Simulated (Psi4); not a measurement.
# H2 (hydrogen) at DSD-PBEP86/aug-cc-pVTZ (density fitting for correlation)

What is the vertical electron affinity of H2 (hydrogen) at DSD-PBEP86/aug-cc-pVTZ (density fitting for correlation)? Input form: a Python script.

The results are computed with Psi4 1.11.

9 further runs of the same task are left out: 7 that didn't finish, 2 set aside as unsound or not needed.

## Step 1: The structure to begin with

H2: 2 atoms, total charge 0, spin state singlet. SMILES: `[H][H]`. The shape is that of a PBE0-D4/def2-TZVP optimisation.

Bond lengths: H1–H2 0.746 Å.

## Step 2: A single-point energy at DSD-PBEP86/aug-cc-pVTZ (density fitting for correlation)

File calc.py:

```python
import psi4

psi4.set_memory(1600000000)
psi4.set_num_threads(1)
psi4.set_output_file('h2.out', False)

molecule = psi4.geometry("""
H      0.60338955    -0.18746083     0.31274967
H     -0.60338955     0.18746083    -0.31274967
units au
symmetry c1
no_reorient
no_com
""")

options = {'basis': 'aug-cc-pVTZ', 'puream': True, 'e_convergence': 1e-09, 'd_convergence': 1e-08, 'scf_type': 'pk', 'dft_radial_points': 99, 'dft_spherical_points': 590, 'num_frozen_docc': 0}
psi4.set_options(options)

energy_value = psi4.energy('DSD-PBEP86', molecule=molecule)
print(f'DSD-PBEP86 energy: {energy_value:.10f} Eh')
```

Run with:

```sh
python calc.py
```

h2.out, cut to the lines that bear on the results:

```text
[...]
  Running in c1 symmetry.
[...]
  Nuclear repulsion =    0.709214244738328
[...]
  Multiplicity = 1
[...]
  Nalpha       = 1
  Nbeta        = 1
[...]
    Number of basis functions: 46
[...]
   @RKS iter   1:    -1.14982110968024   -2.77121e-01   5.79628e-04 ADIIS/DIIS
[...]
   @RKS iter   6:    -1.15060914914558   -8.91287e-13   1.05786e-09 DIIS
[...]
    Orbital Energies [Eh]
    ---------------------
    Doubly Occupied:
       1A     -0.539004
    Virtual:
       2A      0.044218     3A      0.044344     4A      0.161500
       5A      0.177484     6A      0.177484     7A      0.265014
       8A      0.278820     9A      0.278820    10A      0.383745
      11A      0.390702    12A      0.693412    13A      0.740670
      14A      0.740670    15A      0.841134    16A      0.841134
      17A      0.854952    18A      0.866204    19A      0.866204
      20A      1.000085    21A      1.004298    22A      1.004298
      23A      1.021304    24A      1.021304    25A      1.454679
[...]
  @RKS Final Energy:    -1.15060914914558
   => Energetics <=
    Nuclear Repulsion Energy =              0.7092142447383281
    One-Electron Energy =                  -2.4983564693089360
    Two-Electron Energy =                   0.8399593078792101
    DFT Exchange-Correlation Energy =      -0.2014262324541792
    Empirical Dispersion Energy =           0.0000000000000000
    VV10 Nonlocal Energy =                  0.0000000000000000
    Total Energy =                         -1.1506091491455770
[...]
 Multipole Moments:
 ------------------------------------------------------------------------------------
     Multipole            Electronic (a.u.)      Nuclear  (a.u.)        Total (a.u.)
 ------------------------------------------------------------------------------------
 L = 1.  Multiply by 2.5417464519 to convert [e a0] to [Debye]
 Dipole X            :         -0.0000000            0.0000000           -0.0000000
 Dipole Y            :          0.0000000            0.0000000            0.0000000
 Dipole Z            :         -0.0000000            0.0000000           -0.0000000
 Magnitude           :                                                    0.0000000
[...]
```

Standard output:

```text
DSD-PBEP86 energy: -1.1685894478 Eh
```

It took 1.5 s on 1 thread of AMD EPYC 9R45 (Zen 5), shared host; peak memory 0.36 GiB.

## Step 3: The doublet anion

File h2.py:

```python
import psi4

psi4.set_memory(1600000000)
psi4.set_num_threads(1)
psi4.set_output_file('output.dat', False)

geom = psi4.geometry("""
-1 2
H      0.319300    -0.099200     0.165500
H     -0.319300     0.099200    -0.165500
units angstrom
symmetry c1
""")

psi4.set_options({
    'reference': 'uks',
    'puream': True,
    'e_convergence': 1e-09,
    'd_convergence': 1e-08,
    'scf_type': 'pk',
    'dft_radial_points': 99,
    'dft_spherical_points': 590,
    'num_frozen_docc': 0,
    'maxiter': 100,
})

result = psi4.energy("dsd-pbep86/aug-cc-pVTZ", molecule=geom)
print(f'dsd-pbep86/aug-cc-pVTZ energy: {result:.10f} Eh')
```

Run with:

```sh
python h2.py
```

output.dat, cut to the lines that bear on the results:

```text
[...]
  Running in c1 symmetry.
[...]
  Nuclear repulsion =    0.709214241018519
[...]
  Multiplicity = 2
[...]
  Nalpha       = 2
  Nbeta        = 1
[...]
    Number of basis functions: 46
[...]
   @UKS iter   1:    -1.07695453569061   -2.04255e-01   1.85794e-03 DIIS/ADIIS
[...]
   @UKS iter   9:    -1.10437744763509   -1.00384e-11   3.62191e-09 DIIS
[...]
   @S^2 Observed:                7.501650784E-01
[...]
    Orbital Energies [Eh]
    ---------------------
    Alpha Occupied:
       1A     -0.381206     2A      0.058961
    Alpha Virtual:
       3A      0.139032     4A      0.286262     5A      0.320294
       6A      0.320294     7A      0.391890     8A      0.402799
       9A      0.402799    10A      0.523696    11A      0.524507
      12A      0.839689    13A      0.892961    14A      0.892961
      15A      0.988787    16A      0.988787    17A      1.005621
      18A      1.018882    19A      1.018882    20A      1.150748
      21A      1.156036    22A      1.156036    23A      1.174676
      24A      1.174676    25A      1.608430    26A      2.020992
[...]
  @UKS Final Energy:    -1.10437744763509
   => Energetics <=
    Nuclear Repulsion Energy =              0.7092142410185193
    One-Electron Energy =                  -2.7641164425701090
    Two-Electron Energy =                   1.1774673387102683
    DFT Exchange-Correlation Energy =      -0.2269425847937694
    Empirical Dispersion Energy =           0.0000000000000000
    VV10 Nonlocal Energy =                  0.0000000000000000
    Total Energy =                         -1.1043774476350909
[...]
 Multipole Moments:
 ------------------------------------------------------------------------------------
     Multipole            Electronic (a.u.)      Nuclear  (a.u.)        Total (a.u.)
 ------------------------------------------------------------------------------------
 L = 1.  Multiply by 2.5417464519 to convert [e a0] to [Debye]
 Dipole X            :         -0.0000000            0.0000000           -0.0000000
 Dipole Y            :         -0.0000000            0.0000000           -0.0000000
 Dipole Z            :          0.0000000            0.0000000            0.0000000
 Magnitude           :                                                    0.0000000
[...]
```

The script printed:

```text
dsd-pbep86/aug-cc-pVTZ energy: -1.1233313824 Eh
```

It took 2.3 s on 1 thread of AMD EPYC 9R45 (Zen 5), shared host; peak memory 0.36 GiB.

## Step 4: Outcome

Level: DSD-PBEP86/aug-cc-pVTZ (density fitting for correlation).

| quantity | value |
| --- | --- |
| singlet H2: total energy | -1.16859 Eh |
| singlet H2: HOMO energy (SCF part's orbitals) | -14.67 eV |
| singlet H2: LUMO energy (SCF part's orbitals) | 1.20 eV |
| singlet H2: HOMO–LUMO gap (SCF part's orbitals) | 15.87 eV |
| doublet anion: total energy | -1.12333 Eh |
| doublet anion: HOMO energy (SCF part's orbitals) (highest over α and β) | 1.60 eV |
| doublet anion: LUMO energy (SCF part's orbitals) (lowest over α and β) | 3.78 eV |
| doublet anion: ⟨S²⟩ | 0.750 |
| vertical electron affinity (to the doublet anion) | -1.232 eV |

What this shows: The anion lies 1.23 eV (28 kcal/mol) above the neutral: the electron isn't bound at this level, and such a value depends on the basis. The HOMO (doublet anion) lies at positive energy, 1.60 eV; only total energies tell whether the electron is bound.
